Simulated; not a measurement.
# K2Si3 (element-swapped structure): how the settings move a single-point run

How sensitive is a single-point run of K2Si3 (element-swapped structure) to its settings? A reference run comes first, then three runs with altered input.

Computed with an electronic-structure code (reference: DFT PBE, plane waves, PAW, scalar-relativistic, no spin polarisation, unless a step's input says otherwise).

1 further run of the same task is left out (set aside as unsound or not needed).

**1. The structure to begin with**

Symmetry: I-4m2, No. 119, tetragonal system. Conventional cell: a = 6.340 Å, b = 6.340 Å, c = 15.149 Å, α = 90.00°, β = 90.00°, γ = 90.00°. K (site symmetry -4m2) has 8 Si at 3.58 to 4.09 Å and 4 K at 3.80 Å as nearest neighbours. Si (site symmetry m) is surrounded by 5 Si at 2.60 to 2.89 Å. Around Si (site symmetry 2mm) lie 4 Si at 2.76 to 2.89 Å and 5 K at 3.58 to 3.76 Å. K (site symmetry 2mm) is surrounded by 5 K at 3.39 to 3.80 Å and 9 Si at 3.76 to 3.86 Å. K (site symmetry -4m2) has 8 Si at 3.58 to 3.92 Å and 4 K at 3.80 Å as nearest neighbours.

Coordinates:

```cif
data_structure
_symmetry_space_group_name_H-M 'I-4m2'
_symmetry_Int_Tables_number 119
_cell_length_a 6.3396
_cell_length_b 6.3396
_cell_length_c 15.1490
_cell_angle_alpha 90.000
_cell_angle_beta 90.000
_cell_angle_gamma 90.000
_cell_volume 608.84
loop_
_atom_site_label
_atom_site_type_symbol
_atom_site_symmetry_multiplicity
_atom_site_Wyckoff_symbol
_atom_site_fract_x
_atom_site_fract_y
_atom_site_fract_z
_atom_site_occupancy
K1 K 2 c 0.50000 0.00000 0.75000 1
Si1 Si 8 i 0.00000 0.29500 0.99410 1
Si2 Si 4 e 0.50000 0.50000 0.63980 1
K2 K 4 e 0.50000 0.50000 0.88800 1
K3 K 2 d 0.00000 0.50000 0.75000 1
```

**2. Baseline**

input.yaml reads:

```yaml
crystal:
  lattice:
    - [0.0, 6.339593, 0.0]
    - [6.339593, 0.0, 0.0]
    - [3.169797, 3.169797, -7.574484]
  atoms:
    - { symbol: K, position: [0.25, 0.75, 0.5] }
    - { symbol: Si, position: [0.9941, 0.2891, 0.0118] }
    - { symbol: Si, position: [0.7109, 0.0059, 0.9882] }
    - { symbol: Si, position: [0.9941, 0.6991, 0.0118] }
    - { symbol: Si, position: [0.3009, 0.0059, 0.9882] }
    - { symbol: Si, position: [0.1398, 0.1398, 0.7204] }
    - { symbol: Si, position: [0.8602, 0.8602, 0.2796] }
    - { symbol: K, position: [0.388, 0.388, 0.224] }
    - { symbol: K, position: [0.612, 0.612, 0.776] }
    - { symbol: K, position: [0.75, 0.25, 0.5] }
  symmetry: { tolerance: 0.0003 }
kpoints:
  mp_grid: { grid: [3, 3, 3], shift: [0, 0, 0] }
magnetization:
  spin_polarized: false
scf:
  occupations: { method: gaussian, width: 0.0824 }
hamiltonian:
  pseudopotentials: { kind: paw }
  xc: pbe
basis:
  ecutwfc: 420
output:
  forces: true
  stress: true
  eigenvalues: true
```

Launch:

```bash
dft run input.yaml --threads 1 --pin off --max-ram 2560MiB --backend cpu --events-out ev --progress --plain --runs-dir out
```

The program printed (excerpt; [...] marks lines left out):

```text
Warning: RAYON_NUM_THREADS=1 ignored (pool sized by the plan → 1); use --threads N
[...]
Pseudopotentials: kind: paw
Pseudopotential: K, paw, valence charge 9, recommended cutoff 420 eV (normal), K.paw
Pseudopotential: Si, paw, valence charge 4, recommended cutoff 420 eV (normal), Si.paw
Functional definition: PBE
[...]
Crystal: 10 atoms, lattice volume = 304.422 Å³
Basis set: ecut = 420 eV, 5953 PW (Γ), exchange–correlation on 90×90×120 points (8 copies of the dense FFT grid, shifted against one another)
Bands: 40, of which v1, the nominal top of the filled ones, is band 30 counted from 1 (29 counted from 0)
Symmetry: 8 space group operations
Space group: I-4m2 (ITA 119), of the structure as read, at distance tolerance 2.0e-3 Å
k-points: 6 of 27 (time reversal used)
[...]
SCF iter   1: F=—  HF=-9962.863849 eV  |F-HF|=—  |Δ(HF+E_count)|=         —  Δρ=3.27e-3  dr2=1.39e-1  ethr=1.77e-3  ⟨swp⟩=9.0  Hψ=1189  notcnv=0
[...]
SCF iter   7: F=-9962.836360 eV  HF=-9962.836360 eV  |F-HF|=1.38e-9  |Δ(HF+E_count)|=   7.24e-8  Δρ=3.84e-6  dr2=5.12e-8  ethr=1.67e-10  ⟨swp⟩=9.5  Hψ=1211  notcnv=0
[...]
SCF converged after 7 iterations
Free energy (F): -9962.836360 eV
[...]
E sigma→0 (E₀):  -9962.830656 eV
Entropy (-TS):   -0.011408 eV (-1.141 meV/atom)
Fermi energy:    4.968128 eV
[...]
--- Forces (eV/Å), atoms counted from 1 ---
  atom   1  K     -0.00000000     0.00000000    -0.00000000
  atom   2  Si    -0.13032884    -0.00000000     0.02436268
  atom   3  Si     0.00000000     0.13032884    -0.02436268
  atom   4  Si     0.13032884    -0.00000000     0.02436269
  atom   5  Si     0.00000000    -0.13032884    -0.02436269
  atom   6  Si     0.00000005     0.00000005    -1.52850199
  atom   7  Si    -0.00000005    -0.00000005     1.52850199
  atom   8  K     -0.00000000    -0.00000000     0.11840507
[...]
--- Stress (GPa, compression-positive) ---
       -2.432150      -0.000000       0.000000
       -0.000000      -2.432150       0.000000
        0.000000       0.000000      -4.764494
  P = ⅓ Tr σ = -3.2096 GPa (-32.096 kbar)
--- Band table (eV; the first three rows and the last of 6) ---
[...]
```

It took 7 s on 1 thread of Arm Neoverse V1, shared host; peak memory 0.42 GiB.

**3. Variant: occupations.width 0.025, scf.algorithm density_mixing, dispersion d3bjatm**

input.yaml: that of step 2 with these lines changed.

```diff
@@ -22,3 +22,4 @@
 scf:
-  occupations: { method: gaussian, width: 0.0824 }
+  occupations: { method: gaussian, width: 0.025 }
+  algorithm: density_mixing
 hamiltonian:
@@ -26,2 +27,3 @@
   xc: pbe
+  dispersion: d3bjatm
 basis:
```

Launch:

```bash
dft run input.yaml --threads 1 --pin off --max-ram 2560MiB --backend cpu --events-out ev --progress --plain --runs-dir out
```

The program printed (excerpt; [...] marks lines left out):

```text
Warning: RAYON_NUM_THREADS=1 ignored (pool sized by the plan → 1); use --threads N
[...]
[... 4 set-up lines as earlier in the session ...]
[...]
Crystal: 10 atoms, lattice volume = 304.422 Å³
Basis set: ecut = 420 eV, 5953 PW (Γ), exchange–correlation on 90×90×120 points (8 copies of the dense FFT grid, shifted against one another)
Bands: 40, of which v1, the nominal top of the filled ones, is band 30 counted from 1 (29 counted from 0)
[... 2 set-up lines as earlier in the session ...]
k-points: 6 of 27 (time reversal used)
[...]
SCF converged after 7 iterations
Free energy (F): -9965.050235 eV
[...]
E sigma→0 (E₀):  -9965.049041 eV
Entropy (-TS):   -0.002389 eV (-0.239 meV/atom)
Fermi energy:    4.994306 eV
[...]
--- Forces (eV/Å), atoms counted from 1 ---
  atom   1  K     -0.00000000    -0.00000000    -0.00000000
  atom   2  Si    -0.11530940    -0.00000000     0.02561016
  atom   3  Si     0.00000000     0.11530940    -0.02561016
  atom   4  Si     0.11530940    -0.00000000     0.02561017
  atom   5  Si     0.00000000    -0.11530940    -0.02561017
  atom   6  Si     0.00000005     0.00000005    -1.52617597
  atom   7  Si    -0.00000005    -0.00000005     1.52617597
  atom   8  K     -0.00000000    -0.00000000     0.12743389
[...]
--- Stress (GPa, compression-positive) ---
       -3.548119      -0.000000       0.000000
       -0.000000      -3.548119       0.000000
        0.000000       0.000000      -5.800093
  P = ⅓ Tr σ = -4.2988 GPa (-42.988 kbar)
--- Band table (eV; the first three rows and the last of 6) ---
[...]
```

It took 7.3 s on 1 thread of Arm Neoverse V1, shared host; peak memory 0.42 GiB.

The energy moves by -221.8 meV/atom, nearly all of it the dispersion term itself (-222.1 meV/atom); that offset belongs to the model and is no gain or loss of stability; the pressure goes from -3.2 to -4.3 GPa.

**4. Variant: lower_state_search light**

input.yaml: that of step 2 with these lines changed.

```diff
@@ -23,2 +23,3 @@
   occupations: { method: gaussian, width: 0.0824 }
+  lower_state_search: light
 hamiltonian:
```

Launch:

```bash
dft run input.yaml --threads 1 --pin off --max-ram 2560MiB --backend cpu --events-out ev --progress --plain --runs-dir out
```

The program printed (excerpt; [...] marks lines left out):

```text
Warning: RAYON_NUM_THREADS=1 ignored (pool sized by the plan → 1); use --threads N
[...]
[... 4 set-up lines as earlier in the session ...]
[...]
Crystal: 10 atoms, lattice volume = 304.422 Å³
Basis set: ecut = 420 eV, 5953 PW (Γ), exchange–correlation on 90×90×120 points (8 copies of the dense FFT grid, shifted against one another)
Bands: 40, of which v1, the nominal top of the filled ones, is band 30 counted from 1 (29 counted from 0)
[... 2 set-up lines as earlier in the session ...]
k-points: 6 of 27 (time reversal used)
[...]
SCF converged after 7 iterations
Free energy (F): -9962.836360 eV
[...]
E sigma→0 (E₀):  -9962.830656 eV
Entropy (-TS):   -0.011408 eV (-1.141 meV/atom)
Fermi energy:    4.968128 eV
[...]
--- Forces (eV/Å), atoms counted from 1 ---
  atom   1  K     -0.00000000     0.00000000    -0.00000000
  atom   2  Si    -0.13032884    -0.00000000     0.02436268
  atom   3  Si     0.00000000     0.13032884    -0.02436268
  atom   4  Si     0.13032884    -0.00000000     0.02436269
  atom   5  Si     0.00000000    -0.13032884    -0.02436269
  atom   6  Si     0.00000005     0.00000005    -1.52850199
  atom   7  Si    -0.00000005    -0.00000005     1.52850199
  atom   8  K     -0.00000000    -0.00000000     0.11840507
[...]
--- Stress (GPa, compression-positive) ---
       -2.432150      -0.000000       0.000000
       -0.000000      -2.432150       0.000000
        0.000000       0.000000      -4.764494
  P = ⅓ Tr σ = -3.2096 GPa (-32.096 kbar)
--- Band table (eV; the first three rows and the last of 6) ---
[...]
```

It took 7 s on 1 thread of Arm Neoverse V1, shared host; peak memory 0.42 GiB.

The changed input (search for lower states) leaves the energy the same to the digits printed.

**5. A further run, with the input changed**

input.yaml: that of step 2 with these lines changed.

```diff
@@ -22,3 +22,4 @@
 scf:
-  occupations: { method: gaussian, width: 0.0824 }
+  occupations: { method: fixed }
+  max_iter: 80
 hamiltonian:
```

Launch:

```bash
dft run input.yaml --threads 1 --pin off --max-ram 2560MiB --backend cpu --events-out ev --progress --plain --runs-dir out
```

The program printed (excerpt; [...] marks lines left out):

```text
Warning: RAYON_NUM_THREADS=1 ignored (pool sized by the plan → 1); use --threads N
[...]
[... 4 set-up lines as earlier in the session ...]
[...]
Crystal: 10 atoms, lattice volume = 304.422 Å³
Basis set: ecut = 420 eV, 5953 PW (Γ), exchange–correlation on 90×90×120 points (8 copies of the dense FFT grid, shifted against one another)
Bands: 40, of which v1, the nominal top of the filled ones, is band 30 counted from 1 (29 counted from 0)
[... 2 set-up lines as earlier in the session ...]
k-points: 6 of 27 (time reversal used)
[...]
SCF iter   1: F=—  HF=-9962.771576 eV  |F-HF|=—  |Δ(HF+E_count)|=         —  Δρ=2.71e-3  dr2=8.08e-2  ethr=1.77e-3  ⟨swp⟩=5.0  Hψ=880  notcnv=0  defer=44
[...]
WARN: a fill by count may have filled part of one level: at k-index 1 the highest filled band, 4.591206 eV, and the lowest empty band, 4.591206 eV, stand 7.105e-14 eV apart, within the solve's uncertainty, 3.162e-4 eV. If they are one level, whatever splits it, however little, can move [...]
SCF converged after 7 iterations
Free energy (F): -9962.753905 eV
[...]
E sigma→0 (E₀):  -9962.753905 eV
Fermi energy:    5.046208 eV
[...]
--- Forces (eV/Å), atoms counted from 1 ---
  atom   1  K     -0.00000000    -0.00000000    -0.00000000
  atom   2  Si    -0.31901833    -0.00000000     0.01074844
  atom   3  Si     0.00000000     0.31901833    -0.01074844
  atom   4  Si     0.31901832    -0.00000000     0.01074846
  atom   5  Si     0.00000000    -0.31901832    -0.01074846
  atom   6  Si     0.00000005     0.00000005    -1.60706993
  atom   7  Si    -0.00000005    -0.00000005     1.60706993
  atom   8  K     -0.00000000    -0.00000000     0.11115138
[...]
--- Stress (GPa, compression-positive) ---
       -2.304661      -0.000000       0.000000
       -0.000000      -2.304661       0.000000
        0.000000       0.000000      -4.863426
  P = ⅓ Tr σ = -3.1576 GPa (-31.576 kbar)
--- Band table (eV; the first three rows and the last of 6) ---
[...]
```

Run time: 8.8 s. Hardware: 1 thread of Arm Neoverse V1, shared host; peak memory 0.42 GiB.

**6. A look at that input**

The program finished normally, with warnings (band overlap at count, metallic iterate, unresolved pair at count). Its log warns: «a fill by count may have filled part of one level: at k-index 1 the highest filled band, 4.591206 eV, and the lowest empty band, 4.591206 eV, stand 7.105e-14 eV apart ...»

In the input, scf.occupations.method is fixed; scf.occupations.width is missing. The risk: fixed occupations where they can't hold. The run converged, but that does not make its result sound.

To undo it: set scf.occupations.method to gaussian and scf.occupations.width to 0.0824.

Changing the smearing moves the energy by +7.7 meV/atom (σ→0 values), and the largest force goes from 1.53 to 1.61 eV/Å.

**7. Comparison**

```
                                                                         run     ending                                           energy change  pressure (GPa)  gap (eV)  force (eV/Å)  cycles   time
                                                                   reference  converged                                                       0            -3.2      0.00          1.53       7    7 s
1: occupations.width 0.025, scf.algorithm density_mixing, dispersion d3bjatm  converged  -221.8 meV/atom (σ→0) (offset of the dispersion model)            -4.3      0.00          1.53       7  7.3 s
                                                 2: lower_state_search light  converged                                            0.0 meV/atom            -3.2      0.00          1.53       7    7 s
                                 3: occupations.method fixed, width left out  converged                                     +7.7 meV/atom (σ→0)            -3.2      0.00          1.61       7  8.8 s
```

Residual by cycle in the longest SCF loop of each run; runs are numbered as in the table. The quantity is the density residual dr2, in eV.

```
cycle  reference    run 1    run 2    run 3
    1      0.139    0.144    0.139   0.0808
    2      0.018   0.0169    0.018   0.0133
    3    0.00387  0.00328  0.00387  0.00202
    4     5.6e-4   5.2e-4   5.6e-4   4.0e-4
    5     2.3e-5   3.3e-5   2.3e-5   1.8e-5
    6     2.3e-6   4.6e-6   2.3e-6   1.0e-6
    7     5.1e-8   8.9e-8   5.1e-8   5.8e-8
```

Run 3 forced a fixed filling on bands that overlap, as the log warns, so it is not on the ground state.

The reference is no final answer either: its mesh is coarse for a cell with so small a gap or none; the cell is far from equilibrium (-3 GPa, forces up to 1.5 eV/Å), so its values aren't those of the relaxed material; the structure is made up and not relaxed.
